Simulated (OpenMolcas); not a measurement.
# A workflow on GeO (SMILES [O]=[Ge]), part 2 of 2

OpenMolcas 26.06. Earlier steps stand in the parts before.

### 4 The distorted shape: the energy at CASPT2(2,2)/ANO-RCC-VDZP (DKH2, RICD fitting, ipea shift 0.25 Eh, pt2 variant SS) (run 4)

Contents of step4.input:

```
&GATEWAY
Coord
2
angstrom
O        0.000000       0.000000       0.157690
Ge       0.000000       0.000000       1.576490
Basis=ANO-RCC-VDZP
Group=NoSym
RICD
&SEWARD
&RASSCF
FileOrb=$CurrDir/step2.RasOrb
Spin=1
Nactel=2 0 0
Inactive=19
Ras2=2
OrbListing=Nothing
OrbAppear=Compact
&CASPT2
Imaginary=0.2
```

The run is started by

```
$ export MOLCAS_MEM=1860
$ pymolcas step4.input > step4.log
```

The log of the run:

```text
--- Start Module: gateway ---

                                              &GATEWAY

                       available to each process: 1.9 GB of memory, 1 thread

++    Symmetry information:
      ---------------------

                    Character Table for C1

                             E
                    a        1  x, y, xy, Rz, z, xz, Ry, yz, Rx, I
--

++    Basis set information:
      ----------------------

      Basis set label: O.ANO-RCC...3S2P1D.

      Electronic valence basis set:
      ------------------
      Associated Effective Charge   8.000000 au
      Associated Actual Charge      8.000000 au
      Nuclear Model: Point charge

      Shell  nPrim  nBasis  Cartesian Spherical Contaminant
         s      14       3        X
         p       9       2        X
         d       4       1                 X

      Basis set label: GE.ANO-RCC...5S4P2D.

      Electronic valence basis set:
      ------------------
      Associated Effective Charge  32.000000 au
      Associated Actual Charge     32.000000 au
      Nuclear Model: Point charge

      Shell  nPrim  nBasis  Cartesian Spherical Contaminant
         s      20       5        X
         p      17       4        X
         d      11       2                 X
--

++    Molecular structure info:
      -------------------------

                    ************************************************
                    **** Cartesian Coordinates / bohr, angstrom ****
                    ************************************************

     Center  Label                x              y              z                     x              y              z
        1      O1               0.000000       0.000000       0.297991              0.000000       0.000000       0.157690
        2      GE2              0.000000       0.000000       2.979134              0.000000       0.000000       1.576490
--

            Nuclear Potential Energy             95.48165062 au

--- Stop Module: gateway /rc=_RC_ALL_IS_WELL_ ---
--- Module gateway spent 2 seconds ---

--- Start Module: seward ---

                                              &SEWARD

                       available to each process: 1.9 GB of memory, 1 thread

               SEWARD will generate:
                  Multipole Moment integrals up to order  2
                  Kinetic Energy integrals
                  Nuclear Attraction integrals (point charge)
                  One-Electron Hamiltonian integrals
                  Velocity integrals
                  Relativistic Douglas-Kroll-Hess integrals:
                    - Parametrization         : EXP
                    - DKH order of Hamiltonian: 2
                    - DKH order of Properties : 0
                         - multipole moment operators
                         - electric potential operators
                         - contact operators
                  Orbital angular momentum around (  0.0000   0.0000   2.5022 )
                  Velocity quadrupole around (  0.0000   0.0000   2.5022 )
                  Atomic mean-field integrals
                  RI decomposed two-electron repulsion integrals stored Cholesky style
                   - acCD auxiliary basis
                   - CD Threshold:   1.00E-04

                   Integrals are discarded if absolute value <: 1.00E-14
                   Integral cutoff threshold is set to       <: 1.00E-16

            Nuclear Potential Energy             95.48165062 au

      Basis set specifications :
      Symmetry species         a
      Basis functions           41

--- Stop Module: seward /rc=_RC_ALL_IS_WELL_ ---
--- Module seward spent 1 second ---

--- Start Module: rasscf ---

                                              &RASSCF

                       available to each process: 1.9 GB of memory, 1 thread

      Header of the ONEINT file:
      --------------------------

      OrdInt status: non-squared

      Cartesian coordinates in angstrom:
      -----------------------------------------------------
      No.  Label        X            Y            Z
      -----------------------------------------------------
       1   O1         0.00000000   0.00000000   0.15769000
       2   GE2        0.00000000   0.00000000   1.57649000
      -----------------------------------------------------
      Nuclear repulsion energy =   95.48165062

++    Wave function specifications:
      -----------------------------

      Number of closed shell electrons          38
      Number of electrons in active shells       2
      Max number of holes in RAS1 space          0
      Max nr of electrons in RAS3 space          0
      Number of inactive orbitals               19
      Number of active orbitals                  2
      Number of secondary orbitals              20
      Spin quantum number                      0.0
      State symmetry                             1
--

++    Orbital specifications:
      -----------------------

      Symmetry species                           1
                                                 a
      Frozen orbitals                            0
      Inactive orbitals                         19
      Active orbitals                            2
      RAS1 orbitals                              0
      RAS2 orbitals                              2
      RAS3 orbitals                              0
      Secondary orbitals                        20
      Deleted orbitals                           0
      Number of basis functions                 41
--

++    CI expansion specifications:
      ----------------------------

      Number of CSFs                             3
      Number of spin combinations                3
      Number of determinants                     4
      Number of root(s) required                 1
      Root chosen for geometry opt.              1
      CI root used                               1

      highest root included in the CI            1
      max. size of the explicit Hamiltonian      3
--

++    Optimization specifications:
      ----------------------------

      RASSCF algorithm: LK RI/DF
      Maximum number of macro iterations       200
      Maximum number of SX iterations          100
      Threshold for RASSCF energy            1.000E-08
      Threshold for max MO rotation          1.000E-01
      Threshold for max BLB element          1.000E-04
      Level shift parameter                  5.000E-01
      Make Quasi-Newton update
--

      The MO-coefficients are taken from the file:
      step2.RasOrb
      Title: RASSCF average (pseudo-natural) orbitals

      Total molecular charge    0.00

      ************************************************************************************************************************
      *                                            Wave function control section                                             *
      ************************************************************************************************************************

                                         RASSCF iterations: Energy and convergence statistics
                                         ----------------------------------------------------

          iter iter root      energy       change     param      element    value   shift minimum  type update hh:mm:ss
 Nr of preliminary CI iterations:   1
      Total energies have been shifted. Add                -2000.00 au
        1   1    8    1  -171.91116439    0.00E+00  -3.28E-02   17  27 1  6.87E-02*  0.00   0.00    SX    NO    0:00:00
        2   1    8    1  -171.91726488   -6.10E-03* -3.11E-02   19  29 1 -5.24E-02*  0.00   0.00    SX    NO    0:00:00
        3   1    8    1  -171.91764110   -3.76E-04*  3.18E-02   17  27 1  5.58E-02*  0.00   0.00    SX    NO    0:00:00
        4   1    8    1  -171.91782999   -1.89E-04*  3.14E-02   17  27 1 -5.14E-02*  0.00   0.00    SX    NO    0:00:00
        5   1    8    1  -171.91781240    1.76E-05* -1.05E-02   17  27 1  5.32E-02*  0.00   0.50    LS   YES    0:00:00
        6   1    8    1  -171.92073799   -2.93E-03* -1.02E-02   17  27 1  1.78E-02*  0.00   1.49    SX   YES    0:00:00
        7   1    8    1  -171.92079396   -5.60E-05* -9.16E-03   17  27 1 -1.56E-02*  0.00   0.52    SX   YES    0:00:00
        8   1    8    1  -171.92083210   -3.81E-05* -8.67E-03   17  27 1  1.50E-02*  0.00   0.52    SX   YES    0:00:00
        9   1    8    1  -171.92086606   -3.40E-05* -8.07E-03   17  27 1 -1.38E-02*  0.00   0.52    SX   YES    0:00:00
       10   1    8    1  -171.92089107   -2.50E-05*  7.65E-03   17  27 1  1.31E-02*  0.00   0.51    SX   YES    0:00:00
       11   1    8    1  -171.92091421   -2.31E-05* -7.20E-03   17  27 1 -1.23E-02*  0.00   0.51    SX   YES    0:00:00
       12   1    8    1  -171.92093167   -1.75E-05* -6.85E-03   17  27 1  1.17E-02*  0.00   0.51    SX   YES    0:00:00
       13   1    8    1  -171.92094822   -1.66E-05*  6.50E-03   17  27 1 -1.10E-02*  0.00   0.51    SX   YES    0:00:00
       14   1    8    1  -171.92096093   -1.27E-05* -6.21E-03   17  27 1  1.06E-02*  0.00   0.51    SX   YES    0:00:00
       15   1    8    1  -171.92097321   -1.23E-05*  5.93E-03   17  27 1 -1.01E-02*  0.00   0.51    SX   YES    0:00:00
       16   1    7    1  -171.92098277   -9.56E-06* -5.69E-03   17  27 1  9.66E-03*  0.00   0.51    SX   YES    0:00:00
       17   1    7    1  -171.92099213   -9.36E-06* -5.45E-03   17  27 1 -9.23E-03*  0.00   0.51    SX   YES    0:00:00
       18   1    7    1  -171.92099951   -7.38E-06* -5.25E-03   17  27 1  8.89E-03*  0.00   0.51    SX   YES    0:00:00
       19   1    7    1  -171.92100682   -7.31E-06*  5.05E-03   17  27 1 -8.53E-03*  0.00   0.51    SX   YES    0:00:00
       20   1    7    1  -171.92101263   -5.82E-06* -4.87E-03   17  27 1  8.25E-03*  0.00   0.51    SX   YES    0:00:00
       21   1    7    1  -171.92101846   -5.82E-06* -4.70E-03   17  27 1 -7.94E-03*  0.00   0.51    SX   YES    0:00:00
       22   1    7    1  -171.92102313   -4.67E-06* -4.55E-03   17  27 1  7.69E-03*  0.00   0.51    SX   YES    0:00:00
       23   1    7    1  -171.92102784   -4.72E-06*  4.40E-03   17  27 1 -7.42E-03*  0.00   0.51    SX   YES    0:00:00
       24   1    7    1  -171.92103165   -3.81E-06* -4.27E-03   17  27 1  7.21E-03*  0.00   0.51    SX   YES    0:00:00
       25   1    7    1  -171.92103553   -3.87E-06*  4.14E-03   17  27 1 -6.97E-03*  0.00   0.51    SX   YES    0:00:00
       26   1    7    1  -171.92103867   -3.15E-06* -4.02E-03   17  27 1  6.78E-03*  0.00   0.51    SX   YES    0:00:00
       27   1    7    1  -171.92104190   -3.22E-06*  3.91E-03   17  27 1 -6.58E-03*  0.00   0.51    SX   YES    0:00:00
[... 160 lines of this table left out ...]
      188   1    7    1  -171.92109102   -1.68E-08* -8.15E-04   17  27 1  1.36E-03*  0.00   0.50    SX   YES    0:00:00
      189   1    7    1  -171.92109104   -1.94E-08* -8.11E-04   17  27 1 -1.35E-03*  0.00   0.50    SX   YES    0:00:00
      190   1    7    1  -171.92109105   -1.63E-08* -8.08E-04   17  27 1  1.34E-03*  0.00   0.50    SX   YES    0:00:00
      191   1    7    1  -171.92109107   -1.89E-08* -8.05E-04   17  27 1 -1.34E-03*  0.00   0.50    SX   YES    0:00:00
      192   1    7    1  -171.92109109   -1.59E-08* -8.01E-04   17  27 1  1.33E-03*  0.00   0.50    SX   YES    0:00:00
      193   1    7    1  -171.92109111   -1.84E-08*  7.98E-04   17  27 1 -1.33E-03*  0.00   0.50    SX   YES    0:00:00
      194   1    7    1  -171.92109112   -1.54E-08*  7.95E-04   17  27 1  1.32E-03*  0.00   0.50    SX   YES    0:00:00
      195   1    7    1  -171.92109114   -1.79E-08* -7.92E-04   17  27 1 -1.32E-03*  0.00   0.50    SX   YES    0:00:00
      196   1    7    1  -171.92109115   -1.50E-08*  7.89E-04   17  27 1  1.31E-03*  0.00   0.50    SX   YES    0:00:00
      197   1    7    1  -171.92109117   -1.74E-08*  7.86E-04   17  27 1 -1.31E-03*  0.00   0.50    SX   YES    0:00:00
      198   1    7    1  -171.92109119   -1.46E-08*  7.83E-04   17  27 1  1.30E-03*  0.00   0.50    SX   YES    0:00:00
      199   1    7    1  -171.92109120   -1.69E-08* -7.79E-04   17  27 1 -1.30E-03*  0.00   0.50    SX   YES    0:00:00
      200   1    7    1  -171.92109122   -1.42E-08*  7.76E-04   17  27 1  1.29E-03*  0.00   0.50    SX   YES    0:00:00
      No convergence after200 iterations
      201   1    7    1  -171.92109123   -1.65E-08*  7.76E-04   17  27 1 -1.29E-03*  0.00   0.50    SX   YES    0:00:00

      ************************************************************************************************************************
                                                      Wave function printout:
                       occupation of active orbitals, and spin coupling of open shells (u,d: Spin up or down)
      ************************************************************************************************************************

      Note: transformation to natural orbitals
      has been made, which may change the order of the CSFs.

      printout of CI-coefficients larger than  0.05 for root  1
      energy=   -2171.921091
      conf/sym  11     Coeff  Weight
             1  20   0.99416 0.98836
             3  02  -0.10788 0.01164

      Natural orbitals and occupation numbers for root  1
      sym 1:   1.976722   0.023278

      ************************************************************************************************************************
      *                                                    Final results                                                     *
      ************************************************************************************************************************

++    Final optimization conditions:
      ------------------------------

      Average CI energy                           -2171.92109123
      RASSCF energy for state  1                  -2171.92109123
      Super-CI energy                                -0.00000396
      RASSCF energy change                           -0.00000002
      Max change in MO coefficients               6.272E-04
      Max non-diagonal density matrix element     7.765E-04
      Maximum BLB matrix element                 -1.286E-03
      (orbital pair  17,  27 in symmetry   1)
      Norm of electronic gradient            3.187E-03
--

      Final state energy(ies):
      ------------------------

::    RASSCF root number  1 Total energy:  -2171.92109123
      Von Neumann Entropy (Root   1) =  0.09147

      Mulliken population analysis for root number:  1
      -----------------------------------------------

++    Molecular charges:
      ------------------

      Mulliken charges per centre
      ---------------------------

                O1      GE2
      Total    8.9931 31.0069

      N-E     -0.9931  0.9931

      Total electronic charge=   40.000000

      Total            charge=   -0.000000
--

      Expectation values of various properties for root number:  1
      -----------------------------------------------------------

++    Molecular properties:
      ---------------------

      Charge (e):
                      =   -0.0000
      Dipole Moment (debye):
      Origin of the operator (angstrom)=    0.0000    0.0000    1.3241
                   X= -1.0105E-07               Y= -1.4390E-07               Z=  3.3633E+00           Total=  3.3633E+00
      Quadrupole Moment (debye*angstrom):
      Origin of the operator (angstrom)=    0.0000    0.0000    1.3241
                  XX= -1.9860E+01              XY= -4.0706E-03              XZ=  3.4139E-07              YY= -1.9836E+01
                  YZ=  3.5701E-07              ZZ= -2.8095E+01
      In traceless form (debye*angstrom)
                  XX=  4.1057E+00              XY= -6.1059E-03              XZ=  5.1208E-07              YY=  4.1411E+00
                  YZ=  5.3552E-07              ZZ= -8.2468E+00
--

      LoProp population analysis for root number:  1
      -----------------------------------------------

++    LoProp analysis:
      ----------------

++    Static properties:
      ------------------

      LoProp Charges per center

                   O1       GE2
      Nuclear      8.0000  32.0000
      Electronic  -8.7986 -31.2014

      Total       -0.7986   0.7986
--

      Natural Bond Order analysis for root number:  1

++    Natural Bond Order analysis
      ---------------------------
      Based on LoProp computed density
      -------------------------------------------------------------------------------------
      Atom A       Atom B       Bond Order
        O1           GE2            0.756
      -------------------------------------------------------------------------------------
      NBO located      1.512 electrons involved in    1 bonds.
      NBO located      0.999 non-bonded electrons on atom O1
      NBO located      0.974 non-bonded electrons on atom O1
      NBO located      0.965 non-bonded electrons on atom O1
      NBO located      0.984 non-bonded electrons on atom GE2
      NBO located      1.002 non-bonded electrons on atom GE2
      NBO located      0.998 non-bonded electrons on atom GE2
      NBO located      0.998 non-bonded electrons on atom GE2
      NBO located      1.000 non-bonded electrons on atom GE2
      NBO located      1.000 non-bonded electrons on atom GE2
      NBO located      1.000 non-bonded electrons on atom GE2
      NBO located      1.000 non-bonded electrons on atom GE2
      NBO located      0.998 non-bonded electrons on atom GE2
      NBO located      0.998 non-bonded electrons on atom GE2
      NBO located      0.998 non-bonded electrons on atom GE2
      NBO located      0.998 non-bonded electrons on atom GE2
      NBO located      1.000 non-bonded electrons on atom GE2
      NBO located      1.000 non-bonded electrons on atom GE2
      The remaining    1.843 electrons are to be considered as diffuse
--

--

      Average orbitals are written to the RASORB file
      Natural orbitals for root   1 are written to the RASORB.1 file
      Spin density orbitals for root   1 are written to the SPDORB.1 file

--- Stop Module: rasscf /rc=_RC_NOT_CONVERGED_ ---
--- Module rasscf spent 8 seconds ---

.#######################.
.# Convergence problem #.
.#######################.

    Timing: Wall=12.14 User=10.31 System=1.80
```

Run time: 13 s. Hardware: 1 thread of Arm Neoverse V1, shared host; peak memory 0.24 GiB.

No converged result was reached.

### 5 All runs side by side

| run | level | frozen core orbitals | integral approximation | partner | energy (Eh) | dipole moment (D) of the reference | wall time |
| --- | --- | --- | --- | --- | --- | --- | --- |
| 1 | HF/ANO-RCC-MB (DKH2) | – | none | base | -2171.853422 | 2.77 | 2.5 s |
| 2 | CASSCF(2,2)/ANO-RCC-VDZP (DKH2, RICD fitting) | – | RICD | base | -2171.967862 | 4.34 | 7.5 s |
| 3 | CASPT2(2,2)/ANO-RCC-VDZP (DKH2, RICD fitting, ipea shift 0.25 Eh, pt2 variant SS) | 15 | RICD | base | -2172.234633 | 4.34 | 4.8 s |
| 4 | CASPT2(2,2)/ANO-RCC-VDZP (DKH2, RICD fitting, ipea shift 0.25 Eh, pt2 variant SS) | default | RICD | O1–Ge2 1.42 Å | not converged | – | 13 s |

### 6 Outcome

The summary covers parts 1 to 2.

```
                                                       quantity           value
                  run 3, CASPT2(2,2)/ANO-RCC-VDZP: total energy  -2172.23463 Eh
run 3, CASPT2(2,2)/ANO-RCC-VDZP: dipole moment (CASSCF density)          4.34 D
```

**Reading.** In run 1 the basis is minimal, so the values are rough. All runs together took 27 s, the longest 13 s. 1 of the 4 runs did not end normally.
